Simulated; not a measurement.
# BaMn2: one candidate structure, part 2 of 4

Aim: relax BaMn2 from this start, cubic Laves (C15) type (Fd-3m, No. 227), and see where it ends.

DFT PBE, scalar-relativistic, plane waves, PAW.

## (3) Full relaxation

Contents of input.yaml:

```yaml
crystal:
  lattice:
    - [0.0, 4.0055368449, 4.0055368449]
    - [4.0055368449, 0.0, 4.0055368449]
    - [4.0055368449, 4.0055368449, 0.0]
  atoms:
    - { symbol: Ba, position: [0.0, 0.0, 0.0], spin: -0.13 }
    - { symbol: Ba, position: [0.25, 0.25, 0.25], spin: -0.13 }
    - { symbol: Mn, position: [0.625, 0.625, 0.625], spin: 3.67 }
    - { symbol: Mn, position: [0.125, 0.625, 0.625], spin: 3.67 }
    - { symbol: Mn, position: [0.625, 0.625, 0.125], spin: 3.67 }
    - { symbol: Mn, position: [0.625, 0.125, 0.625], spin: 3.67 }
basis:
  ecutwfc: 420
kpoints:
  mp_grid: { grid: [8, 8, 8] }
hamiltonian:
  xc: pbe
scf:
  occupations: { method: gaussian, width: 0.1 }
output:
  forces: true
  stress: true
  eigenvalues: true
  populations: true
  write_density: true
  write_potential: true
  elf: true
  volumetric_format: npy
magnetization:
  spin_polarized: true
relax:
  adjacent_minimum: "off"
  f_tol: 0.01
  max_steps: 80
  cell: { stress_tol: 0.05 }
```

On the command line:

```console
$ dft run input.yaml --threads 1 --pin off --max-ram 2560MiB --backend cpu --events-out ev --progress --plain --runs-dir out
```

Standard output:

```text
Warning: RAYON_NUM_THREADS=1 ignored (pool sized by the plan → 1); use --threads N
Engine: dft, x86_64-unknown-linux-gnu
Pseudopotentials: kind: paw
Pseudopotential: Ba, paw, valence charge 10, recommended cutoff 420 eV (normal), Ba.paw
Pseudopotential: Mn, paw, valence charge 15, recommended cutoff 420 eV (normal), Mn.paw
Functional definition: PBE
  parameter kappa = 0.804
  parameter beta = 0.06672455060314922
  exchange = pbe_x(kappa = kappa, mu = beta*pi^2/3)
  correlation = pbe_c(beta = beta)
Crystal: 6 atoms, lattice volume = 128.532 Å³
Basis set: ecut = 420 eV, 2565 PW (Γ), exchange–correlation on 80×80×80 points (8 copies of the dense FFT grid, shifted against one another)
Bands: 57, of which v1, the nominal top of the filled ones, is band 40 counted from 1 (39 counted from 0)
Symmetry: 48 space group operations
Space group: Fd-3m (ITA 227), of the structure as read, at distance tolerance 5.0e-5 Å
Magnetic group: BNS 227.128 (UNI 1630), of the structure as read, at distance tolerance 5.0e-5 Å
k-points: 29 of 512
Non-local potential: Ba, projectors of the file, l = 0: 3, l = 1: 2, l = 2: 2, l = 3: 2
Non-local potential: Mn, projectors of the file, l = 0: 3, l = 1: 2, l = 2: 3, l = 3: 1
PAW form: soft (Blöchl's): semilocal exchange-correlation on the pseudo side does not see the compensation charge
PAW one-centre angular grid: Ba, 194 points (default); XC on 64 Gauss nodes
PAW one-centre angular grid: Mn, 590 points (default); XC on 64 Gauss nodes
Initial density: superposition of atomic densities (chi_scale 0.1, normalization cell, long waves kept (reshape's long-wave potential 0.00 eV rms))
Starting moments: Σ|m| = 14.94 μB on 6 of 6 sites
Initial wavefunctions: pseudopotential atomic-orbital guess
Functional: x = pbe(κ = 0.804, μ = 0.2195149727645171), c = pbe(β = 0.06672455060314922)
SCF iter   1: F=—  HF=-27491.363563 eV  |F-HF|=—  |Δ(HF+E_count)|=         —  Δρ=5.15e-2 (↑5.15e-2 ↓3.48e-2)  dr2=1.11e1  dr2_m=1.75e-1  M=13.810 μB ∫|m|=14.679 μB  β_m=0.30  ethr=3.10e-3  ⟨swp⟩=9.3  Hψ=15078  notcnv=0
Mixer restart at iter 1: flushing history
preconditioner: auto → Kerker (q_TF=auto, 2.521 Å⁻¹)  [metal: Δε(μ)=0.015 eV  Ē_g=7.403 eV  σ=0.100 eV  W_gap=0.08  n_scr=26 (ndim 8)  ℏωp=21.7 eV  f_vac=0.000  D(μ)=10.50/eV (n_scr^D=136)]
spin=Collinear: Kerker preconditioning applied to the charge; magnetization (m = ρ↑ − ρ↓) channel mixes plain (no charge-response kernel on spin).
SCF iter   2: F=—  HF=-27488.411812 eV  |F-HF|=—  |Δ(HF+E_count)|=    2.95e0  Δρ=1.59e-2 (↑9.25e-3 ↓1.59e-2)  dr2=1.09e0  dr2_m=8.39e-2  M=14.026 μB ∫|m|=14.953 μB  β_m=0.33  ethr=3.10e-3  ⟨swp⟩=3.5  Hψ=6783  notcnv=0  defer=272
SCF iter   3: F=—  HF=-27488.489432 eV  |F-HF|=—  |Δ(HF+E_count)|=   7.76e-2  Δρ=1.23e-2 (↑1.23e-2 ↓7.34e-3)  dr2=1.63e-1  dr2_m=6.34e-2  M=13.988 μB ∫|m|=14.943 μB  β_m=0.66  ethr=1.36e-3  ⟨swp⟩=2.0  Hψ=5118  notcnv=0  defer=273
SCF iter   4: F=—  HF=-27489.419841 eV  |F-HF|=—  |Δ(HF+E_count)|=         —  Δρ=9.98e-3 (↑9.98e-3 ↓6.22e-3)  dr2=2.73e-1  dr2_m=6.93e-3  M=13.833 μB ∫|m|=14.789 μB  β_m=0.66  ethr=2.04e-4  ⟨swp⟩=2.6  Hψ=6279  notcnv=0  defer=272
Mixer restart at iter 4: flushing history
SCF iter   5: F=—  HF=-27489.680693 eV  |F-HF|=—  |Δ(HF+E_count)|=   2.61e-1  Δρ=5.05e-3 (↑5.05e-3 ↓3.34e-3)  dr2=1.98e-2  dr2_m=1.66e-2  M=13.654 μB ∫|m|=14.617 μB  β_m=0.62  ethr=2.04e-4  ⟨swp⟩=2.9  Hψ=6543  notcnv=0  defer=273
SCF iter   6: F=—  HF=-27489.675913 eV  |F-HF|=—  |Δ(HF+E_count)|=   4.78e-3  Δρ=3.96e-3 (↑1.24e-3 ↓3.96e-3)  dr2=5.56e-2  dr2_m=3.21e-3  M=13.621 μB ∫|m|=14.592 μB  β_m=0.81  ethr=2.48e-5  ⟨swp⟩=2.0  Hψ=6635  notcnv=0  defer=275
SCF iter   7: F=—  HF=-27489.691915 eV  |F-HF|=—  |Δ(HF+E_count)|=   1.60e-2  Δρ=2.89e-3 (↑2.89e-3 ↓1.64e-3)  dr2=1.78e-2  dr2_m=5.35e-4  M=13.535 μB ∫|m|=14.530 μB  β_m=0.84  ethr=2.48e-5  ⟨swp⟩=2.2  Hψ=6170  notcnv=0  defer=278
SCF iter   8: F=—  HF=-27489.687098 eV  |F-HF|=—  |Δ(HF+E_count)|=   4.82e-3  Δρ=1.02e-3 (↑1.02e-3 ↓3.88e-4)  dr2=1.18e-3  dr2_m=2.52e-4  M=13.531 μB ∫|m|=14.536 μB  β_m=0.92  ethr=2.23e-5  ⟨swp⟩=2.1  Hψ=4156  notcnv=0  defer=278
SCF iter   9: F=—  HF=-27489.686854 eV  |F-HF|=—  |Δ(HF+E_count)|=   2.44e-4  Δρ=5.22e-4 (↑5.22e-4 ↓2.08e-4)  dr2=2.80e-4  dr2_m=6.89e-5  M=13.532 μB ∫|m|=14.542 μB  β_m=0.96  ethr=1.48e-6  ⟨swp⟩=2.0  Hψ=5504  notcnv=0  defer=278
SCF iter  10: F=—  HF=-27489.686798 eV  |F-HF|=—  |Δ(HF+E_count)|=   5.61e-5  Δρ=1.78e-4 (↑1.78e-4 ↓9.18e-5)  dr2=3.49e-5  dr2_m=8.60e-6  M=13.533 μB ∫|m|=14.546 μB  β_m=0.98  ethr=3.49e-7  ⟨swp⟩=2.0  Hψ=4722  notcnv=0  defer=278
SCF iter  11: F=—  HF=-27489.686797 eV  |F-HF|=—  |Δ(HF+E_count)|=   1.03e-6  Δρ=4.14e-5 (↑4.14e-5 ↓3.12e-5)  dr2=1.02e-6  dr2_m=1.12e-6  M=13.534 μB ∫|m|=14.545 μB  β_m=0.99  ethr=4.36e-8  ⟨swp⟩=2.1  Hψ=5543  notcnv=0  defer=278
SCF iter  12: F=—  HF=-27489.686798 eV  |F-HF|=—  |Δ(HF+E_count)|=   1.01e-6  Δρ=1.62e-5 (↑1.62e-5 ↓8.76e-6)  dr2=7.59e-7  dr2_m=3.66e-8  M=13.533 μB ∫|m|=14.544 μB  β_m=0.99  ethr=1.27e-9  ⟨swp⟩=2.7  Hψ=5847  notcnv=0  defer=278
SCF iter  13: F=—  HF=-27489.686798 eV  |F-HF|=—  |Δ(HF+E_count)|=   8.73e-8  Δρ=2.24e-6 (↑2.24e-6 ↓1.85e-6)  dr2=1.31e-8  dr2_m=1.54e-9  M=13.533 μB ∫|m|=14.543 μB  β_m=1.00  ethr=9.49e-10  ⟨swp⟩=2.3  Hψ=4786  notcnv=0  defer=278
SCF iter  14: F=-27489.686798 eV  HF=-27489.686798 eV  |F-HF|=2.22e-10  |Δ(HF+E_count)|=   3.63e-9  Δρ=5.73e-7 (↑4.54e-7 ↓5.73e-7)  dr2=7.79e-10  dr2_m=7.67e-11  M=13.533 μB ∫|m|=14.543 μB  ethr=1.64e-11  ⟨swp⟩=13.9  Hψ=22529  notcnv=0
SCF 1 converged in 14 iterations: F = -27489.686798 eV  dr2 = 7.79e-10
relax step   1: F+E_penalty+E_count = -27489.68679809 eV  Δ(F+E_penalty+E_count) = +0.000e0 eV  max|allowed force component| = 4.626e-18 eV/Å  Δτ_max = 0.0000 Å  P = +3.439 GPa  Ω = 128.532 Å³  (14 SCF iters, dr2 threshold 1.00e-7 eV, accepted)
[... 21 lines left out ...]
relax step   2: F+E_penalty+E_count = -27489.81471439 eV  Δ(F+E_penalty+E_count) = -1.279e-1 eV  max|allowed force component| = 5.782e-17 eV/Å  Δτ_max = 0.0000 Å  P = +0.803 GPa  Ω = 138.246 Å³  energy of the carried Pulay correction = -1.588e-3 eV  (12 SCF iters, dr2 threshold 6.00e-7 eV, accepted)
[... 13 lines left out ...]
relax step   3: F+E_penalty+E_count = -27489.82207820 eV  Δ(F+E_penalty+E_count) = -7.364e-3 eV  max|allowed force component| = 6.746e-17 eV/Å  Δτ_max = 0.0000 Å  P = -0.014 GPa  Ω = 141.504 Å³  energy of the carried Pulay correction = -2.094e-3 eV  (8 SCF iters, dr2 threshold 6.00e-7 eV, accepted)
[... 15 lines left out ...]
relax step   4: F+E_penalty+E_count = -27489.82435379 eV  Δ(F+E_penalty+E_count) = -2.276e-3 eV  max|allowed force component| = 6.900e-17 eV/Å  Δτ_max = 0.0000 Å  P = -0.003 GPa  Ω = 141.504 Å³  stress off target by 2.98e-3 GPa  SCF on the basis re-selected at this cell (its energy is not comparable with the rows above)  (10 SCF iters)
basis re-selected at this cell: Δ(F+E_penalty+E_count) = -2.276e-3 eV, ΔP = +0.011 GPa vs the last step (what re-selecting the basis moved, of the pressure what is left beyond the Pulay correction that the steps carried, after the strain that the cell walked since its last selection, with what the two solves' SCF thresholds leave and, on support functions, any second-order correction that the steps lacked; it is no measure of the basis error at this ecutwfc). This SCF's stress stands 2.98e-3 GPa from its target on what of the cell is left free (relax.cell.stress_tol is 5.00e-2 GPa) and its largest allowed force component is 6.90e-17 eV/Å (relax.f_tol is 1.00e-2 eV/Å): within both
an SCF from ferrimagnetic starting moments (-0.13, -0.13, -3.67, 3.67, 3.67, 3.67 Bohr magnetons, atom by atom) was not made, so that it is not known whether that order lies lower: the deck asks for what bars it, or types moments that do (magnetization.spin_polarized, in the input reference, names some of the keys), or the run goes by scf.lower_state_search: light, the default, which as a rule tries one only behind a close that has lost an order of both signs, or on which an open d or half-filled 4f shell of a PAW file has lost a moment that was set nearer to Hund's than to what is left; or, under a Hubbard U, one that names an f shell that the input leaves bare beside given moments, or a larger moment for a shell of low spin that is given one. standard, with a start from the atoms, tries one behind each close (in a relaxation, ahead of its steps or at their end). To set out from that order, type those moments (crystal.atoms[].spin; where shells were raised to Hund's moment, beside crystal.symmetry.detect: false) under scf.lower_state_search: light. The bands of the close that named these starting moments, or of the one ahead of a search that led to it (under cold or Methfessel-Paxton smearing those of the Gaussian ahead of it) read a cost of +8.67 meV for the turn to them, carried on from a small turn (+8.67 by the pairs of d shells alone)
SCF converged after 10 iterations
Magnetization: 14.0209 μB (47.0104 up, 32.9896 down)
Absolute magnetization: 15.3756 μB (∫|ρ↑−ρ↓|, with the PAW one-centre terms)
Spin contamination: 0.8204 ħ² per cell (⟨S²⟩ above its minimum at these occupations)
Per-site moments (μB) at R_I (Å): [(-0.16648621947423836, 1.4146199278841363), (-0.16648621947423628, 1.414619927884136), (3.582434554223821, 1.2063919279832793), (3.5824345542238243, 1.206391927983279), (3.5824345542238247, 1.206391927983279), (3.582434554223826, 1.206391927983279)]
Free energy (F): -27489.824354 eV
Harris-Foulkes:  -27489.824354 eV  (|F-HF|=1.09e-11)
Internal energy: -27489.761093 eV  (E = F + TS)
E sigma→0 (E₀):  -27489.792724 eV
Entropy (-TS):   -0.063260 eV (-10.543 meV/atom)
Fermi energy:    11.539947 eV
--- Per-component energies (eV) ---
  E_band       = -1182.693871
  E_kinetic    = 1543.757927
  E_local      = -10403.607525  (includes V_loc(G=0)·N_el)
  E_nonlocal   = 1111.574131
  E_hartree    = 4351.471938
  E_xc         = -782.281170
  E_vxc        = -841.988277  (∫ρ·V_xc dr)
  E_paw        = -15670.559811  (= ΣΔE_a)
  E_vpaw       = -1295.373501  (= ΣTr[D̂ρ^β])
  E_aug_tail   = -0.000043  (compensation charges beyond the density's cutoff)
  E_ewald      = -7640.116540
  E_smearing   = -0.063260  (= −TS)
  E_closure    = 0.000000  (closes the sum)
  Σ components = -27489.824354   (vs F -27489.824354, Δ=0.00e0)
--- Forces (eV/Å), atoms counted from 1 ---
  atom   1  Ba     0.00000000     0.00000000     0.00000000
  atom   2  Ba    -0.00000000    -0.00000000    -0.00000000
  atom   3  Mn     0.00000000    -0.00000000     0.00000000
  atom   4  Mn     0.00000000    -0.00000000    -0.00000000
  atom   5  Mn     0.00000000    -0.00000000     0.00000000
  atom   6  Mn     0.00000000    -0.00000000    -0.00000000
  max |Σ_I F_I| component: 1.97e-17 eV/Å
--- Stress (GPa, compression-positive) ---
       -0.002979       0.000000       0.000000
        0.000000      -0.002979       0.000000
        0.000000       0.000000      -0.002979
  P = ⅓ Tr σ = -0.0030 GPa (-0.030 kbar)
--- Band table (eV; the first three rows and the last of 58) ---
  k-point 0 ↑: bands = ["-69.2926", "-69.2811", "-69.2811", "-69.2811", "-38.1329", "-38.1329", "-38.1316", "-38.1316", "-38.1316", "-38.0955", "-38.0955", "-38.0955", "-37.9300", "-37.8317", "-37.8317", "-37.8317", "-16.1209", "-15.7641", "-1.7164", "-1.7164", "-1.7164", "-0.9831", "-0.9831", "-0.9831", "5.8341", "8.1474", "8.1474", "8.1474", "8.2855", "8.7033", "8.7033", "8.9678", "8.9678", "8.9678", "9.7028", "9.7028", "9.7028", "9.8285", "9.8285", "9.9475", "9.9475", "9.9475", "10.6156", "10.6156", "10.6156", "11.0699", "11.0699", "11.5374", "12.0404", "12.0404", "12.0404", "13.2854", "13.2854", "13.2854", "16.8733", "16.8733", "16.8733"]
[... 3 lines left out ...]
--- Relaxed structure (3 steps of the walk, 3 accepted, 1 SCFs on fresh bases) ---
  F+E_penalty+E_count = -27489.82435379 eV   max|allowed force component| = 6.900e-17 eV/Å   (the final SCF, on the basis selected at the relaxed cell)
  cell:  # Å, volume = 141.5039 Å³
    - [4.1399897767276637e-35, 4.135989881433649, 4.135989881433649]
    - [4.135989881433649, 1.942610587541443e-34, 4.135989881433649]
    - [4.135989881433649, 4.135989881433649, 9.681206862501621e-34]
  atoms:
    - { symbol: Ba, position: [-2.552774802052304e-35, -1.076673075617277e-34, 3.6735853696486583e-34] }
    - { symbol: Ba, position: [0.24999999999999997, 0.24999999999999997, 0.24999999999999997] }
    - { symbol: Mn, position: [0.6249999999999999, 0.6249999999999999, 0.6249999999999999] }
    - { symbol: Mn, position: [0.125, 0.6249999999999999, 0.6249999999999998] }
    - { symbol: Mn, position: [0.6249999999999999, 0.6249999999999999, 0.125] }
    - { symbol: Mn, position: [0.6249999999999999, 0.125, 0.6249999999999998] }
--- Löwdin populations: 6 sites ---
  site symbol       q [e]    m [muB]
     0     Ba      8.7870    -0.0670
     1     Ba      8.7870    -0.0670
     2     Mn     15.0017     3.7390
     3     Mn     15.0017     3.7390
     4     Mn     15.0017     3.7390
     5     Mn     15.0017     3.7390
  spilling = 0.030241 (of n_electrons = 80.000000)
```

Run time: 2.5 min. Hardware: 1 thread of Intel Xeon Platinum 8488C (Sapphire Rapids), shared host; peak memory 0.71 GiB.

Relaxation path:

```
step  energy from step 1 (eV/cell)  largest force component (eV/Å)  pressure (GPa)  volume (Å³)
   1                        0.0000                          0.0000            3.44       128.53
   2                       -0.1279                          0.0000            0.80       138.25
   3                       -0.1353                          0.0000           -0.01       141.50
   4                       -0.1376                          0.0000            0.00       141.50
```

Step 1 is the start. Step 4 repeats the geometry before it on a plane-wave basis chosen anew for that cell, so its energy need not be comparable with the rows above.

Lengths and angles in the start's conventional setting:

|  | before | after | change |
| --- | --- | --- | --- |
| a (Å) | 8.011 | 8.272 | +3.3 % |
| b (Å) | 8.011 | 8.272 | +3.3 % |
| c (Å) | 8.011 | 8.272 | +3.3 % |
| volume (Å³/atom) | 21.42 | 23.58 | +10.1 % |
| shortest distance (Å) | 2.832 | 2.925 | +3.3 % |
| space group (0.01 Å) | Fd-3m | Fd-3m | same |

Forces and stress were held to the start's 48 operations: a distortion of lower symmetry was not tested.

By site:

| atom | moment in the atom's sphere (μB) | Löwdin electrons |
| --- | --- | --- |
| Ba1 | -0.17 | 8.79 |
| Ba2 | -0.17 | 8.79 |
| Mn3 | 3.58 | 15.00 |
| Mn4 | 3.58 | 15.00 |
| Mn5 | 3.58 | 15.00 |
| Mn6 | 3.58 | 15.00 |

The Löwdin counts miss 2.42 of the 80 electrons, which the atomic orbitals do not span, so they are no charges.

The maps below are laid out on this run's own conventional cell (a, b, c = 8.272, 8.272, 8.272 Å).

Density in a lattice plane of the grid's cell (edges 8.27 and 8.27 Å, at 0.125 of the third edge), which holds Mn.

Ten even steps from ' ' (0.08 e/Å³) to '@' (20.31 e/Å³):
```
                  ..                            
                ++@@++                          
                ++@@++                          
                  ....                          
                                                
    ....                                        
    ++@@++                                      
    ++@@++                                      
      ..                                        
                                                
                                          ..    
                                        ++@@++  
                                        ++@@++  
                                          ....  
                                                
                            ....                
                            ++@@++              
                            ++@@++              
                              ..                
                                                
```
Columns run along the first of these edges and rows up along the second, over one cell in 24 and 20 even steps from the bottom left corner. Atoms in the plane (fractional): Mn at (0.12, 0.62), Mn at (0.62, 0.12), Mn at (0.38, 0.88), Mn at (0.88, 0.38).

ELF in the same plane.

Ten even steps from ' ' (0.06) to '@' (0.85):
```
%%**--....::....==++--....------::::..    ..==##
==::....::::..==%%@@%%--..--==::....        ..--
  ....::==--..--%%@@%%==..::::....::----..      
..::::------::..==++==....::....--**%%##==..    
::........::--::........::::  ..++%%@@%%++..  ::
....==++==..::------::::..    ..==##%%**--....::
..==%%@@%%--..--==::....        ..--==::....::::
..--%%@@%%==..::::....::==--..        ....::==--
....--++==....::....--**%%##==..    ..::::------
--::........::::  ..++%%@@%%++..  ::::........::
..------::::..    ..==##%%**--....::....==++--..
..--==::....        ..--==::....::::..==%%@@%%--
..::::....::----..        ....::==--..--%%@@%%==
..::....--**%%##==..    ..::::------::..==++==..
::::  ..++%%@@%%++..  ::::........::--::........
..    ..==##%%**--....::....==++==..::------::::
        ..--==::....::::..==%%@@%%--..--==::....
==--..        ....::==--..--%%@@%%==..::::....::
%%##==..    ..::::------....--++==....::....--**
@@%%++..  ::::........::--::........::::  ..++%%
```
Columns run along the first of these edges and rows up along the second, over one cell in 24 and 20 even steps from the bottom left corner. Atoms in the plane (fractional): Mn at (0.12, 0.62), Mn at (0.62, 0.12), Mn at (0.38, 0.88), Mn at (0.88, 0.38).

Both are smooth fields of the valence electrons: close to the nuclei they are not physical.

Spin density (up less down) in a lattice plane of the grid's cell (edges 8.27 and 8.27 Å, at 0.125 of the third edge), which holds Mn.

Ten even steps from '0' (-0.02 e/Å³) to '9' (5.01 e/Å³):
```
000000001110000000000000
000000015951000000000000
000000015951000000000000
000000001110000000000000
000000000000000000000000
001110000000000000000000
015951000000000000000000
015951000000000000000000
001110000000000000000000
000000000000000000000000
000000000000000000001110
000000000000000000015951
000000000000000000015951
000000000000000000001110
000000000000000000000000
000000000000001110000000
000000000000015951000000
000000000000015951000000
000000000000001110000000
000000000000000000000000
```
Columns run along the first of these edges and rows up along the second, over one cell in 24 and 20 even steps from the bottom left corner. Atoms in the plane (fractional): Mn at (0.12, 0.62), Mn at (0.62, 0.12), Mn at (0.38, 0.88), Mn at (0.88, 0.38).

Outside the cores ELF peaks at 0.53 between the atoms, 1.8 Å from Mn.

(Continued in part 3 of 4.)
